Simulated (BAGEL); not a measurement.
# Be2N2H6 ((HBe-mu-NH2)2): B3LYP/6-31G(d) (density fitting with qzvpp-jkfit, spherical functions)

What is the energy change on altering one bond length of Be2N2H6 ((HBe-mu-NH2)2) at B3LYP/6-31G* (density fitting with qzvpp-jkfit, spherical functions)? 

Program for the calculation: BAGEL 1.2.2.

1 further run of the same task is left out (set aside as unsound or not needed). Runs told in other sessions of the task aren't counted.

### 1 The system as given

The species is Be2N2H6 (10 atoms), meant as a singlet with charge 0. The shape comes from GFN2-xTB, which is rough for such elements, and wasn't checked as a minimum.

Bond lengths: Be1–N3 1.701 Å, N3–Be4 1.700 Å, Be1–N6 1.700 Å, Be4–N6 1.700 Å, Be1–H2 1.289 Å, Be4–H5 1.288 Å, N3–H7 1.012 Å, N3–H8 1.012 Å, N6–H9 1.011 Å, N6–H10 1.012 Å. Some angles: Be1–N3–Be4 75.7°, N3–Be1–N6 94.5°, N3–Be4–N6 94.5°, Be1–N6–Be4 75.7°, Be1–N3–H7 123.8°, Be1–N3–H8 113.4°, Be4–N3–H7 123.7°, Be4–N3–H8 113.6°, H2–Be1–N3 131.6°, H2–Be1–N6 131.5°.

### 2 The energy at B3LYP/6-31G(d) (density fitting with qzvpp-jkfit, spherical functions)

The input, dft.json:

```json
{ "bagel": [

{
  "title": "molecule",
  "basis": "6-31gs.json",
  "df_basis": "qzvpp-jkfit",
  "angstrom": "true",
  "geometry": [
    { "atom": "Be", "xyz": [       0.584630,       0.812780,      -0.389140 ] },
    { "atom": "H", "xyz": [       1.133520,       1.978690,      -0.384310 ] },
    { "atom": "N", "xyz": [       1.034230,      -0.649480,       0.353710 ] },
    { "atom": "Be", "xyz": [      -0.604830,      -0.457300,       0.760260 ] },
    { "atom": "H", "xyz": [      -1.220060,      -0.534600,       1.889720 ] },
    { "atom": "N", "xyz": [      -1.013580,       0.320630,      -0.695030 ] },
    { "atom": "H", "xyz": [       1.776570,      -0.729660,       1.036090 ] },
    { "atom": "H", "xyz": [       1.202220,      -1.398910,      -0.304940 ] },
    { "atom": "H", "xyz": [      -1.787770,       0.965360,      -0.783780 ] },
    { "atom": "H", "xyz": [      -1.104930,      -0.307510,      -1.482590 ] }
  ]
},

{
  "title": "ks",
  "xc_func": "b3lyp"
},

{
  "title": "print",
  "file": "orbitals.molden",
  "orbitals": "true"
}

]}
```

The basis set 6-31G* is read from a file made from the Basis Set Exchange's data (not shown).

On the command line:

```sh
BAGEL_NUM_THREADS=1 BAGEL dft.json > dft.out
```

What it wrote:

```text
* using 1 threads per process

  ===============================================================
  ===============================================================

  *** Geometry ***

  { "atom" : "Be", "xyz" : [      1.104791,      1.535932,     -0.735368 ] },
  { "atom" : "H", "xyz" : [      2.142042,      3.739182,     -0.726241 ] },
  { "atom" : "N", "xyz" : [      1.954411,     -1.227339,      0.668415 ] },
  { "atom" : "Be", "xyz" : [     -1.142963,     -0.864172,      1.436683 ] },
  { "atom" : "H", "xyz" : [     -2.305579,     -1.010248,      3.571053 ] },
  { "atom" : "N", "xyz" : [     -1.915389,      0.605903,     -1.313416 ] },
  { "atom" : "H", "xyz" : [      3.357231,     -1.378858,      1.957926 ] },
  { "atom" : "H", "xyz" : [      2.271867,     -2.643557,     -0.576253 ] },
  { "atom" : "H", "xyz" : [     -3.378396,      1.824266,     -1.481130 ] },
  { "atom" : "H", "xyz" : [     -2.088015,     -0.581110,     -2.801689 ] },

  Number of auxiliary basis functions:      364

  Since a DF basis is specified, we compute 2- and 3-index integrals:
    o Being stored without compression. Storage requirement is 0.013 GB

  Number of basis functions:       68
  Number of electrons      :       28

    * METHOD: MOLECULE                             0.13

  *** Kohn-Sham DFT ***

    * Removing 20467 points whose weight is below 1.00e-10
    * Grid points: 128593

  === Nuclear Repulsion ===
    88.6172190661

       - DIIS with orbital gradients will be used.

  === KS iteration (b3lyp / 6-31gs.json) ===
      0       -121.55582570          0.13649149           0.25
      1       -117.04225172          0.12223668           0.25
      2       -126.30502849          0.14125247           0.25
      3       -138.87222387          0.07948239           0.25
      4       -141.87097426          0.05190839           0.25
      5       -142.11595303          0.04401199           0.25
      6       -142.20283051          0.04139150           0.25
      7       -142.69956120          0.00904884           0.25
      8       -142.72095396          0.00151101           0.25
      9       -142.72163631          0.00022901           0.25
     10       -142.72165516          0.00006738           0.25
     11       -142.72165643          0.00001011           0.25
     12       -142.72165645          0.00000275           0.25
     13       -142.72165645          0.00000159           0.25
     14       -142.72165645          0.00000022           0.25
     15       -142.72165645          0.00000007           0.25
     16       -142.72165645          0.00000002           0.25
     17       -142.72165645          0.00000001           0.26
    * SCF iteration converged.

    * Permanent dipole moment:
           (   -0.058097,     0.979727,     1.023906) a.u.

    * METHOD: KS                                   5.18

    * METHOD: PRINT                                0.01

  ===============================================================
```

It took 5.7 s on 1 thread of Arm Neoverse V1, shared host; peak memory 0.39 GiB.

### 3 The distorted shape at the same level

The input, calc.json:

```json
{ "bagel" : [

{
  "title" : "molecule",
  "basis" : "6-31gs.json",
  "df_basis" : "qzvpp-jkfit",
  "angstrom" : true,
  "geometry" : [
    { "atom" : "Be", "xyz" : [       0.145514,      -0.119956,      -0.393004 ] },
    { "atom" : "H", "xyz" : [       1.133520,       1.978690,      -0.384310 ] },
    { "atom" : "N", "xyz" : [       0.595114,      -1.582216,       0.349846 ] },
    { "atom" : "Be", "xyz" : [      -1.043946,      -1.390036,       0.756396 ] },
    { "atom" : "H", "xyz" : [      -1.659176,      -1.467336,       1.885856 ] },
    { "atom" : "N", "xyz" : [      -1.452696,      -0.612106,      -0.698894 ] },
    { "atom" : "H", "xyz" : [       1.337454,      -1.662396,       1.032226 ] },
    { "atom" : "H", "xyz" : [       0.763104,      -2.331646,      -0.308804 ] },
    { "atom" : "H", "xyz" : [      -2.226886,       0.032624,      -0.787644 ] },
    { "atom" : "H", "xyz" : [      -1.544046,      -1.240246,      -1.486454 ] }
  ]
},

{ "title" : "ks", "xc_func" : "b3lyp" },

{ "title" : "print", "file" : "orbitals.molden", "orbitals" : true }

]}
```

The basis set 6-31G* is read from a file made from the Basis Set Exchange's data (not shown).

On the command line:

```sh
BAGEL_NUM_THREADS=1 BAGEL calc.json > calc.out
```

What it wrote:

```text
* using 1 threads per process

  ===============================================================
  ===============================================================

  *** Geometry ***

  { "atom" : "Be", "xyz" : [      0.274982,     -0.226684,     -0.742670 ] },
  { "atom" : "H", "xyz" : [      2.142042,      3.739182,     -0.726241 ] },
  { "atom" : "N", "xyz" : [      1.124602,     -2.989955,      0.661113 ] },
  { "atom" : "Be", "xyz" : [     -1.972772,     -2.626787,      1.429381 ] },
  { "atom" : "H", "xyz" : [     -3.135388,     -2.772863,      3.563751 ] },
  { "atom" : "N", "xyz" : [     -2.745198,     -1.156713,     -1.320718 ] },
  { "atom" : "H", "xyz" : [      2.527422,     -3.141473,      1.950624 ] },
  { "atom" : "H", "xyz" : [      1.442058,     -4.406172,     -0.583555 ] },
  { "atom" : "H", "xyz" : [     -4.208205,      0.061650,     -1.488431 ] },
  { "atom" : "H", "xyz" : [     -2.917824,     -2.343725,     -2.808991 ] },

  Number of auxiliary basis functions:      364

  Since a DF basis is specified, we compute 2- and 3-index integrals:
    o Being stored without compression. Storage requirement is 0.013 GB

  Number of basis functions:       68
  Number of electrons      :       28

    * METHOD: MOLECULE                             0.13

  *** Kohn-Sham DFT ***

    * Removing 19705 points whose weight is below 1.00e-10
    * Grid points: 129355

  === Nuclear Repulsion ===
    86.8786770809

       - DIIS with orbital gradients will be used.

  === KS iteration (b3lyp / 6-31gs.json) ===
      0       -121.57396793          0.13642787           0.26
      1       -116.98087609          0.12192427           0.26
      2       -126.29290693          0.14232599           0.25
      3       -138.61860278          0.07926250           0.26
      4       -140.83925974          0.06109268           0.26
      5       -141.75078276          0.05245631           0.25
      6       -141.94242551          0.04384752           0.25
      7       -142.54060800          0.01657048           0.26
      8       -142.60464619          0.00966413           0.26
      9       -142.64074757          0.00126870           0.26
     10       -142.64124925          0.00054864           0.25
     11       -142.64136611          0.00013817           0.25
     12       -142.64137210          0.00003293           0.26
     13       -142.64137242          0.00000683           0.26
     14       -142.64137244          0.00000416           0.26
     15       -142.64137245          0.00000141           0.26
     16       -142.64137245          0.00000049           0.26
     17       -142.64137245          0.00000018           0.26
     18       -142.64137245          0.00000010           0.26
     19       -142.64137245          0.00000003           0.26
     20       -142.64137245          0.00000001           0.26
     21       -142.64137245          0.00000000           0.26
    * SCF iteration converged.

    * Permanent dipole moment:
           (    0.381768,     1.837065,     0.956830) a.u.

    * METHOD: KS                                   6.36

    * METHOD: PRINT                                0.01

  ===============================================================
```

Run time: 6.9 s. Hardware: 1 thread of Arm Neoverse V1, shared host; peak memory 0.39 GiB.

### 4 What came out

Level: B3LYP/6-31G* (density fitting with qzvpp-jkfit, spherical functions).

| quantity | value |
| --- | --- |
| first shape: total energy | -142.72166 Eh |
| first shape: dipole moment | 3.61 D |
| first shape: HOMO energy | -6.95 eV |
| first shape: LUMO energy | -0.32 eV |
| first shape: HOMO–LUMO gap | 6.63 eV |
| distorted shape: total energy | -142.64137 Eh |
| distorted shape: dipole moment | 5.35 D |
| distorted shape: HOMO energy | -5.25 eV |
| distorted shape: LUMO energy | -0.85 eV |
| distorted shape: HOMO–LUMO gap | 4.41 eV |
| energy change with the Be1–H2 bond stretched from 1.289 to 2.320 Å | 2.185 eV |

What this shows: With the Be1–H2 bond stretched from 1.289 to 2.320 Å the energy rises by 2.18 eV (211 kJ/mol). The first shape isn't relaxed at this level, so the change isn't measured from a minimum. A restricted reference can't describe the breaking bond well at this length.
